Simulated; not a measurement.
# FeAs: a trial structure relaxed

Where does FeAs go from the start given, tungsten carbide type (P-6m2, No. 187)?

Program: an electronic-structure code. Level of theory: DFT PBE, scalar-relativistic, plane waves, PAW. These are calculated values, not measurements.

## (1) Starting point

Symmetry: P-6m2, No. 187, hexagonal system. The conventional cell has a = 3.179 Å, b = 3.179 Å, c = 3.100 Å, α = 90.00°, β = 90.00°, γ = 120.00°. Fe (site symmetry -6m2) is surrounded by 6 As at 2.40 Å. As (site symmetry -6m2) is surrounded by 6 Fe at 2.40 Å.

Coordinates:

```
Fe As
1.0
     3.17869    0.00000    0.00000
    -1.58935    2.75283    0.00000
     0.00000    0.00000    3.10033
Fe As
1 1
Direct
  0.00000 0.00000 0.00000
  0.66667 0.33333 0.50000
```

## (2) A first look at the start

File input.yaml:

```yaml
crystal:
  lattice:
    - [3.1786916115, 0.0, 0.0]
    - [-1.5893458058, 2.7528276864, 0.0]
    - [0.0, 0.0, 3.1003323968]
  atoms:
    - { symbol: Fe, position: [0.0, 0.0, 0.0], spin: 4.0 }
    - { symbol: As, position: [0.6666666667, 0.3333333333, 0.5] }
basis:
  ecutwfc: 420
kpoints:
  mp_grid: { grid: [6, 6, 6] }
hamiltonian:
  xc: pbe
scf:
  occupations: { method: gaussian, width: 0.1 }
  lower_state_search: "off"
output:
  forces: true
  stress: true
  eigenvalues: true
  populations: true
magnetization:
  spin_polarized: true
```

Started as:

```sh
$ dft run input.yaml --threads 1 --pin off --max-ram 2560MiB --backend cpu --events-out ev --progress --plain --runs-dir out
```

What it wrote, shortened:

```text
Warning: RAYON_NUM_THREADS=1 ignored (pool sized by the plan → 1); use --threads N
[...]
Pseudopotentials: kind: paw
Pseudopotential: Fe, paw, valence charge 16, recommended cutoff 420 eV (normal), Fe.paw
Pseudopotential: As, paw, valence charge 15, recommended cutoff 420 eV (normal), As.paw
Functional definition: PBE
[...]
Crystal: 2 atoms, lattice volume = 27.129 Å³
Basis set: ecut = 420 eV, 539 PW (Γ), exchange–correlation on 48×48×48 points (8 copies of the dense FFT grid, shifted against one another)
Bands: 22, of which v1, the nominal top of the filled ones, is band 16 counted from 1 (15 counted from 0)
Symmetry: 12 space group operations
Space group: P-6m2 (ITA 187), of the structure as read, at distance tolerance 3.0e-5 Å
Magnetic group: BNS 187.209 (UNI 1439), of the structure as read, at distance tolerance 3.0e-5 Å
k-points: 28 of 216 (time reversal used)
[...]
Starting moments: Σ|m| = 4 μB on 1 of 2 sites
[...]
SCF iter   1: F=—  HF=-9336.070649 eV  |F-HF|=—  |Δ(HF+E_count)|=         —  Δρ=1.16e-1 (↑7.06e-2 ↓1.16e-1)  dr2=1.04e0  dr2_m=2.10e0  M=2.268 μB ∫|m|=2.573 μB  β_m=0.30  ethr=3.10e-3  ⟨swp⟩=4.7  Hψ=5017  notcnv=0
[...]
spin-set hold released at iteration 2 (the charge has settled, or the pull on large starting moments outlasts its swing): the magnetisation degrees of freedom join the quasi-Newton model from the next iteration; the mixer history was flushed
[...]
SCF iter  12: F=-9336.540393 eV  HF=-9336.540393 eV  |F-HF|=3.55e-9  |Δ(HF+E_count)|=   2.00e-8  Δρ=3.91e-6 (↑1.76e-6 ↓3.91e-6)  dr2=4.55e-9  dr2_m=9.74e-10  M=1.384 μB ∫|m|=1.527 μB  ethr=7.79e-11  ⟨swp⟩=2.1  Hψ=3858  notcnv=0
[...]
SCF converged after 12 iterations
Magnetization: 1.3836 μB (16.1918 up, 14.8082 down)
Absolute magnetization: 1.5271 μB (∫|ρ↑−ρ↓|, with the PAW one-centre terms)
Spin contamination: 0.0325 ħ² per cell (⟨S²⟩ above its minimum at these occupations)
Per-site moments (μB) at R_I (Å): [(1.4142022664968088, 0.9909484700881699), (-0.024468088606074242, 0.9909484700881699)]
Free energy (F): -9336.540393 eV
[...]
E sigma→0 (E₀):  -9336.537484 eV
Entropy (-TS):   -0.005818 eV (-2.909 meV/atom)
Fermi energy:    17.346254 eV
[...]
--- Forces (eV/Å), atoms counted from 1 ---
  atom   1  Fe    -0.00000000    -0.00000000     0.00000000
  atom   2  As     0.00000000     0.00000000     0.00000000
[...]
--- Stress (GPa, compression-positive) ---
        7.451540       0.000000       0.000000
        0.000000       7.451540       0.000000
        0.000000       0.000000       2.386568
  P = ⅓ Tr σ = 5.7632 GPa (57.632 kbar)
--- Band table (eV; the first three rows and the last of 56) ---
  k-point 0 ↑: bands = ["-70.6710", "-37.0600", "-36.6051", "-36.6051", "-19.0159", "-19.0159", "-19.0140", "-19.0009", "-19.0009", "2.2349", "13.3199", "14.1295", "14.1295", "15.5292", "15.5292", "16.9873", "20.6512", "20.6512", "23.5489", "24.8525", "26.3135", "26.3135"]
[...]
--- Löwdin populations: 2 sites ---
  site symbol       q [e]    m [muB]
     0     Fe     15.6292     1.4155
     1     As     15.1572    -0.0075
  spilling = 0.006891 (of n_electrons = 31.000000)
```

It took 5.6 s on 1 thread of Arm Neoverse V2, shared host; peak memory 0.3 GiB.

Site by site:

```
atom  moment in the atom's sphere (μB)  Löwdin electrons
 Fe1                              1.41             15.63
 As2                             -0.02             15.16
```

The Löwdin counts miss 0.21 of the 31 electrons, which the atomic orbitals do not span, so they are no charges.

The probe gives pressure 5.8 GPa, largest force 0.00 eV/Å, gap on this mesh none (metal). Stress or forces are large, so a loose relaxation on a coarse mesh comes first.

## (3) Coarse relaxation

input.yaml, as its differences from that of step 2:

```diff
@@ -6,3 +6,3 @@
   atoms:
-    - { symbol: Fe, position: [0.0, 0.0, 0.0], spin: 4.0 }
+    - { symbol: Fe, position: [0.0, 0.0, 0.0], spin: 1.56 }
     - { symbol: As, position: [0.6666666667, 0.3333333333, 0.5] }
@@ -24 +24,6 @@
   spin_polarized: true
+relax:
+  adjacent_minimum: "off"
+  f_tol: 0.04
+  max_steps: 70
+  cell: { stress_tol: 0.4 }
```

Started as:

```sh
$ dft run input.yaml --threads 1 --pin off --max-ram 2560MiB --backend cpu --events-out ev --progress --plain --runs-dir out
```

What it wrote:

```text
Warning: RAYON_NUM_THREADS=1 ignored (pool sized by the plan → 1); use --threads N
Engine: dft, aarch64-unknown-linux-gnu
[... 4 set-up lines as earlier in the session ...]
  parameter kappa = 0.804
  parameter beta = 0.06672455060314922
  exchange = pbe_x(kappa = kappa, mu = beta*pi^2/3)
  correlation = pbe_c(beta = beta)
Crystal: 2 atoms, lattice volume = 27.129 Å³
Basis set: ecut = 420 eV, 539 PW (Γ), exchange–correlation on 48×48×48 points (8 copies of the dense FFT grid, shifted against one another)
Bands: 21, of which v1, the nominal top of the filled ones, is band 16 counted from 1 (15 counted from 0)
[... 2 set-up lines as earlier in the session ...]
Magnetic group: BNS 187.209 (UNI 1439), of the structure as read, at distance tolerance 3.0e-5 Å
k-points: 28 of 216 (time reversal used)
Non-local potential: Fe, projectors of the file, l = 0: 3, l = 1: 2, l = 2: 3, l = 3: 1
Non-local potential: As, projectors of the file, l = 0: 2, l = 1: 2, l = 2: 3, l = 3: 1
PAW form: soft (Blöchl's): semilocal exchange-correlation on the pseudo side does not see the compensation charge
PAW one-centre angular grid: Fe, 590 points (default); XC on 64 Gauss nodes
PAW one-centre angular grid: As, 590 points (default); XC on 64 Gauss nodes
Initial density: superposition of atomic densities (chi_scale 0.1, normalization cell)
Starting moments: Σ|m| = 1.56 μB on 1 of 2 sites
Initial wavefunctions: pseudopotential atomic-orbital guess
Functional: x = pbe(κ = 0.804, μ = 0.2195149727645171), c = pbe(β = 0.06672455060314922)
SCF iter   1: F=—  HF=-9336.973237 eV  |F-HF|=—  |Δ(HF+E_count)|=         —  Δρ=8.11e-2 (↑3.66e-2 ↓8.11e-2)  dr2=3.96e0  dr2_m=2.37e-1  M=0.967 μB ∫|m|=1.132 μB  β_m=0.30  ethr=3.10e-3  ⟨swp⟩=4.9  Hψ=4749  notcnv=0
preconditioner: auto → none  [metal: Δε(μ)=0.012 eV  Ē_g=9.897 eV  σ=0.100 eV  W_gap=0.07  n_scr=8 (ndim 8)  ℏωp=25.7 eV  f_vac=0.000  D(μ)=2.94/eV (n_scr^D=28)  sad-step TF]
SCF iter   2: F=—  HF=-9336.600535 eV  |F-HF|=—  |Δ(HF+E_count)|=   3.73e-1  Δρ=3.44e-2 (↑3.44e-2 ↓2.96e-2)  dr2=4.45e-1  dr2_m=3.54e-2  M=1.257 μB ∫|m|=1.376 μB  β_m=1.00  ethr=3.10e-3  ⟨swp⟩=2.9  Hψ=2236  notcnv=0  defer=45
SCF iter   3: F=—  HF=-9336.535569 eV  |F-HF|=—  |Δ(HF+E_count)|=   6.50e-2  Δρ=1.51e-2 (↑1.21e-2 ↓1.51e-2)  dr2=9.75e-2  dr2_m=2.68e-3  M=1.266 μB ∫|m|=1.411 μB  β_m=1.00  ethr=1.44e-3  ⟨swp⟩=2.7  Hψ=2145  notcnv=0  defer=42
SCF iter   4: F=—  HF=-9336.515698 eV  |F-HF|=—  |Δ(HF+E_count)|=   1.99e-2  Δρ=4.85e-3 (↑3.73e-3 ↓4.85e-3)  dr2=3.60e-3  dr2_m=3.48e-3  M=1.302 μB ∫|m|=1.451 μB  β_m=1.00  ethr=3.15e-4  ⟨swp⟩=2.4  Hψ=2296  notcnv=0  defer=42
SCF iter   5: F=—  HF=-9336.523335 eV  |F-HF|=—  |Δ(HF+E_count)|=   7.64e-3  Δρ=3.83e-3 (↑1.70e-3 ↓3.83e-3)  dr2=5.41e-3  dr2_m=6.21e-4  M=1.322 μB ∫|m|=1.469 μB  β_m=1.00  ethr=1.16e-5  ⟨swp⟩=2.1  Hψ=1969  notcnv=0  defer=42
SCF iter   6: F=—  HF=-9336.529611 eV  |F-HF|=—  |Δ(HF+E_count)|=   6.28e-3  Δρ=2.14e-3 (↑6.28e-4 ↓2.14e-3)  dr2=1.30e-3  dr2_m=2.02e-4  M=1.332 μB ∫|m|=1.477 μB  β_m=0.30  ethr=1.16e-5  ⟨swp⟩=1.9  Hψ=1337  notcnv=0  defer=41
Mixer restart at iter 6: flushing history
spin-set hold released at iteration 6 (site moments contracting): the magnetisation degrees of freedom join the quasi-Newton model from the next iteration; the mixer history was flushed
SCF iter   7: F=—  HF=-9336.534399 eV  |F-HF|=—  |Δ(HF+E_count)|=   4.79e-3  Δρ=1.79e-3 (↑1.79e-3 ↓1.38e-3)  dr2=1.06e-3  dr2_m=2.40e-4  M=1.336 μB ∫|m|=1.478 μB  β_m=0.50  ethr=4.19e-6  ⟨swp⟩=2.0  Hψ=1712  notcnv=0  defer=40
SCF iter   8: F=—  HF=-9336.539192 eV  |F-HF|=—  |Δ(HF+E_count)|=   4.79e-3  Δρ=4.86e-3 (↑1.50e-3 ↓4.86e-3)  dr2=9.36e-3  dr2_m=9.03e-4  M=1.357 μB ∫|m|=1.497 μB  β_m=0.39  ethr=3.43e-6  ⟨swp⟩=2.0  Hψ=2157  notcnv=0  defer=40
SCF iter   9: F=—  HF=-9336.540107 eV  |F-HF|=—  |Δ(HF+E_count)|=   9.15e-4  Δρ=1.45e-3 (↑1.45e-3 ↓1.43e-3)  dr2=2.07e-5  dr2_m=4.93e-4  M=1.365 μB ∫|m|=1.502 μB  β_m=0.77  ethr=3.43e-6  ⟨swp⟩=2.0  Hψ=2147  notcnv=0  defer=39
SCF iter  10: F=—  HF=-9336.540412 eV  |F-HF|=—  |Δ(HF+E_count)|=   3.04e-4  Δρ=5.64e-4 (↑3.11e-4 ↓5.64e-4)  dr2=5.33e-5  dr2_m=4.00e-5  M=1.381 μB ∫|m|=1.521 μB  β_m=0.70  ethr=6.69e-8  ⟨swp⟩=2.4  Hψ=2182  notcnv=0  defer=39
SCF iter  11: F=—  HF=-9336.540389 eV  |F-HF|=—  |Δ(HF+E_count)|=   2.30e-5  Δρ=2.48e-4 (↑7.28e-5 ↓2.48e-4)  dr2=9.25e-6  dr2_m=5.22e-6  M=1.383 μB ∫|m|=1.524 μB  β_m=0.85  ethr=6.69e-8  ⟨swp⟩=2.3  Hψ=1986  notcnv=0  defer=39
SCF iter  12: F=—  HF=-9336.540393 eV  |F-HF|=—  |Δ(HF+E_count)|=   3.95e-6  Δρ=1.02e-4 (↑3.81e-5 ↓1.02e-4)  dr2=1.39e-6  dr2_m=1.16e-6  M=1.383 μB ∫|m|=1.526 μB  β_m=0.92  ethr=2.98e-8  ⟨swp⟩=2.2  Hψ=1704  notcnv=0  defer=39
SCF iter  13: F=—  HF=-9336.540393 eV  |F-HF|=—  |Δ(HF+E_count)|=   6.37e-7  Δρ=2.33e-5 (↑1.85e-5 ↓2.33e-5)  dr2=1.60e-7  dr2_m=3.41e-8  M=1.384 μB ∫|m|=1.527 μB  β_m=0.80  ethr=4.49e-9  ⟨swp⟩=2.0  Hψ=1755  notcnv=0  defer=39
SCF iter  14: F=-9336.540393 eV  HF=-9336.540393 eV  |F-HF|=6.57e-9  |Δ(HF+E_count)|=   2.19e-8  Δρ=4.40e-6 (↑3.00e-6 ↓4.40e-6)  dr2=8.93e-9  dr2_m=1.05e-9  M=1.384 μB ∫|m|=1.527 μB  ethr=3.23e-10  ⟨swp⟩=7.3  Hψ=4490  notcnv=0
SCF 1 converged in 14 iterations: F = -9336.540393 eV  dr2 = 8.93e-9
relax step   1: F+E_penalty+E_count = -9336.54039320 eV  Δ(F+E_penalty+E_count) = +0.000e0 eV  max|allowed force component| = 2.082e-17 eV/Å  Δτ_max = 0.0000 Å  P = +5.764 GPa  Ω = 27.129 Å³  (14 SCF iters, dr2 threshold 1.00e-7 eV, accepted)
[... 17 lines left out ...]
relax step   2: F+E_penalty+E_count = -9336.58267311 eV  Δ(F+E_penalty+E_count) = -4.228e-2 eV  max|allowed force component| = 3.469e-17 eV/Å  Δτ_max = 0.0000 Å  P = +1.143 GPa  Ω = 28.103 Å³  energy of the carried Pulay correction = -3.171e-4 eV  (9 SCF iters, dr2 threshold 2.00e-7 eV, accepted)
[... 15 lines left out ...]
relax step   3: F+E_penalty+E_count = -9336.58804659 eV  Δ(F+E_penalty+E_count) = -5.373e-3 eV  max|allowed force component| = 6.939e-18 eV/Å  Δτ_max = 0.0000 Å  P = -0.261 GPa  Ω = 28.421 Å³  energy of the carried Pulay correction = -4.142e-4 eV  (9 SCF iters, dr2 threshold 2.00e-7 eV, accepted)
[... 12 lines left out ...]
relax step   4: F+E_penalty+E_count = -9336.59254342 eV  Δ(F+E_penalty+E_count) = -4.497e-3 eV  max|allowed force component| = 9.252e-18 eV/Å  Δτ_max = 0.0000 Å  P = -0.706 GPa  Ω = 28.474 Å³  energy of the carried Pulay correction = -4.244e-4 eV  (8 SCF iters, dr2 threshold 2.00e-7 eV, accepted)
[... 18 lines left out ...]
relax step   5: F+E_penalty+E_count = -9336.55917584 eV  Δ(F+E_penalty+E_count) = +3.337e-2 eV  max|allowed force component| = 1.850e-17 eV/Å  Δτ_max = 0.0000 Å  P = +1.546 GPa  Ω = 28.289 Å³  energy of the carried Pulay correction = -3.420e-4 eV  (11 SCF iters, dr2 threshold 2.00e-7 eV, rejected (line search))
[... 19 lines left out ...]
relax step   6: F+E_penalty+E_count = -9336.59322466 eV  Δ(F+E_penalty+E_count) = -6.812e-4 eV  max|allowed force component| = 5.089e-17 eV/Å  Δτ_max = 0.0000 Å  P = -0.231 GPa  Ω = 28.398 Å³  energy of the carried Pulay correction = -3.974e-4 eV  (13 SCF iters, accepted)
[... 12 lines left out ...]
relax step   7: F+E_penalty+E_count = -9336.59496055 eV  Δ(F+E_penalty+E_count) = -1.736e-3 eV  max|allowed force component| = 3.701e-17 eV/Å  Δτ_max = 0.0000 Å  P = -0.065 GPa  Ω = 28.398 Å³  stress off target by 2.64e-1 GPa  SCF on the basis re-selected at this cell (its energy is not comparable with the rows above)  (7 SCF iters)
basis re-selected at this cell: Δ(F+E_penalty+E_count) = -1.736e-3 eV, ΔP = +0.165 GPa vs the last step (what re-selecting the basis moved, of the pressure what is left beyond the Pulay correction that the steps carried, after the strain that the cell walked since its last selection, with what the two solves' SCF thresholds leave and, on support functions, any second-order correction that the steps lacked; it is no measure of the basis error at this ecutwfc). The dense FFT grid was sized anew with the basis: this SCF ran on 24×24×20 points, the steps before it on 24×24×24, so part of this shift can come from that change (see relax.cell in the input reference). This SCF's stress stands 2.64e-1 GPa from its target on what of the cell is left free (relax.cell.stress_tol is 4.00e-1 GPa) and its largest allowed force component is 3.70e-17 eV/Å (relax.f_tol is 4.00e-2 eV/Å): within both
SCF converged after 7 iterations
Magnetization: 1.2964 μB (16.1482 up, 14.8518 down)
Absolute magnetization: 1.4759 μB (∫|ρ↑−ρ↓|, with the PAW one-centre terms)
Spin contamination: 0.0333 ħ² per cell (⟨S²⟩ above its minimum at these occupations)
Per-site moments (μB) at R_I (Å): [(1.347050234433515, 0.9998822606809409), (-0.03868239524983161, 0.9998822606809409)]
Free energy (F): -9336.594961 eV
Harris-Foulkes:  -9336.594961 eV  (|F-HF|=5.42e-10)
Internal energy: -9336.587819 eV  (E = F + TS)
E sigma→0 (E₀):  -9336.591390 eV
Entropy (-TS):   -0.007142 eV (-3.571 meV/atom)
Fermi energy:    16.265673 eV
--- Per-component energies (eV) ---
  E_band       = -407.218386
  E_kinetic    = 458.509449
  E_local      = -3722.738997  (includes V_loc(G=0)·N_el)
  E_nonlocal   = -449.683001
  E_hartree    = 1804.996119
  E_xc         = -197.904447
  E_vxc        = -232.304040  (∫ρ·V_xc dr)
  E_paw        = -3203.953285  (= ΣΔE_a)
  E_vpaw       = -70.994556  (= ΣTr[D̂ρ^β])
  E_aug_tail   = 0.000861  (compensation charges beyond the density's cutoff)
  E_ewald      = -4025.814519
  E_smearing   = -0.007142  (= −TS)
  E_closure    = 0.000000  (closes the sum)
  Σ components = -9336.594961   (vs F -9336.594961, Δ=0.00e0)
--- Forces (eV/Å), atoms counted from 1 ---
  atom   1  Fe    -0.00000000    -0.00000000     0.00000000
  atom   2  As     0.00000000     0.00000000    -0.00000000
  max |Σ_I F_I| component: 6.94e-17 eV/Å
--- Stress (GPa, compression-positive) ---
        0.033826      -0.000000       0.000000
       -0.000000       0.033826      -0.000000
        0.000000      -0.000000      -0.263789
  P = ⅓ Tr σ = -0.0654 GPa (-0.654 kbar)
--- Band table (eV; the first three rows and the last of 56) ---
  k-point 0 ↑: bands = ["-71.5001", "-37.7611", "-37.4981", "-37.4981", "-20.0048", "-19.9689", "-19.9689", "-19.9480", "-19.9480", "1.6028", "12.6490", "12.8520", "12.8520", "14.8079", "14.8079", "17.8792", "18.8978", "18.8978", "21.7067", "24.2423", "24.2423"]
  k-point 1 ↑: bands = ["-71.4991", "-37.7739", "-37.4970", "-37.4970", "-19.9930", "-19.9722", "-19.9722", "-19.9482", "-19.9482", "2.0575", "12.2847", "13.0379", "13.0379", "14.4707", "14.4707", "15.8627", "19.2163", "19.2163", "22.1751", "24.7159", "24.7159"]
  k-point 2 ↑: bands = ["-71.4972", "-37.7995", "-37.4946", "-37.4946", "-19.9786", "-19.9786", "-19.9693", "-19.9486", "-19.9486", "3.3079", "10.0253", "13.3642", "13.3642", "14.0356", "14.0356", "15.0997", "19.5671", "19.5671", "23.2959", "26.2092", "26.2092"]
  k-point 27 ↓: bands = ["-69.9595", "-36.2781", "-36.0224", "-36.0217", "-19.9942", "-19.9908", "-19.9583", "-19.9494", "-19.9485", "6.1519", "10.4691", "11.0333", "12.5773", "15.3908", "16.6005", "16.8998", "17.4779", "18.8039", "19.0306", "19.4959", "28.6174"]
--- Relaxed structure (6 steps of the walk, 5 accepted, 1 SCFs on fresh bases) ---
  F+E_penalty+E_count = -9336.59496055 eV   max|allowed force component| = 3.701e-17 eV/Å   (the final SCF, on the basis selected at the relaxed cell)
  cell:  # Å, volume = 28.3979 Å³
    - [3.3488675651827005, 3.041291449199072e-11, 0.0]
    - [-1.6744337826176887, 2.900204385342752, 0.0]
    - [0.0, 0.0, 2.923876098669644]
  atoms:
    - { symbol: Fe, position: [-2.7755575615628914e-17, 3.4980938845550335e-35, 0.0] }
    - { symbol: As, position: [0.6666666666666666, 0.3333333333333332, 0.5] }
--- Löwdin populations: 2 sites ---
  site symbol       q [e]    m [muB]
     0     Fe     15.6307     1.3554
     1     As     15.1570    -0.0359
  spilling = 0.006847 (of n_electrons = 31.000000)
```

Run time: 33 s. Hardware: 1 thread of Arm Neoverse V2, shared host; peak memory 0.32 GiB.

Step by step:

| step | energy from step 1 (eV/cell) | largest force component (eV/Å) | pressure (GPa) | volume (Å³) |
| --- | --- | --- | --- | --- |
| 1 | 0.0000 | 0.0000 | 5.76 | 27.13 |
| 2 | -0.0423 | 0.0000 | 1.14 | 28.10 |
| 3 | -0.0477 | 0.0000 | -0.26 | 28.42 |
| 4 | -0.0522 | 0.0000 | -0.71 | 28.47 |
| 5 | -0.0188 | 0.0000 | 1.55 | 28.29 |
| 6 | -0.0528 | 0.0000 | -0.23 | 28.40 |
| 7 | -0.0546 | 0.0000 | -0.07 | 28.40 |

Step 1 is the start. Step 7 repeats the geometry before it on a plane-wave basis chosen anew for that cell, so its energy need not be comparable with the rows above. Step 5 was tried and not accepted.

|  | before | after | change |
| --- | --- | --- | --- |
| a (Å) | 3.179 | 3.349 | +5.4 % |
| b (Å) | 3.179 | 3.349 | +5.4 % |
| c (Å) | 3.100 | 2.924 | -5.7 % |
| volume (Å³/atom) | 13.56 | 14.20 | +4.7 % |
| shortest distance (Å) | 2.402 | 2.424 | +0.9 % |
| space group (0.01 Å) | P-6m2 | P-6m2 | same |

Forces and stress were held to the start's 12 operations: a distortion of lower symmetry was not tested.

By site:

```
atom  moment in the atom's sphere (μB)  Löwdin electrons
 Fe1                              1.35             15.63
 As2                             -0.04             15.16
```

The Löwdin counts miss 0.21 of the 31 electrons, which the atomic orbitals do not span, so they are no charges.

(Part 1 of 2 ends here.)
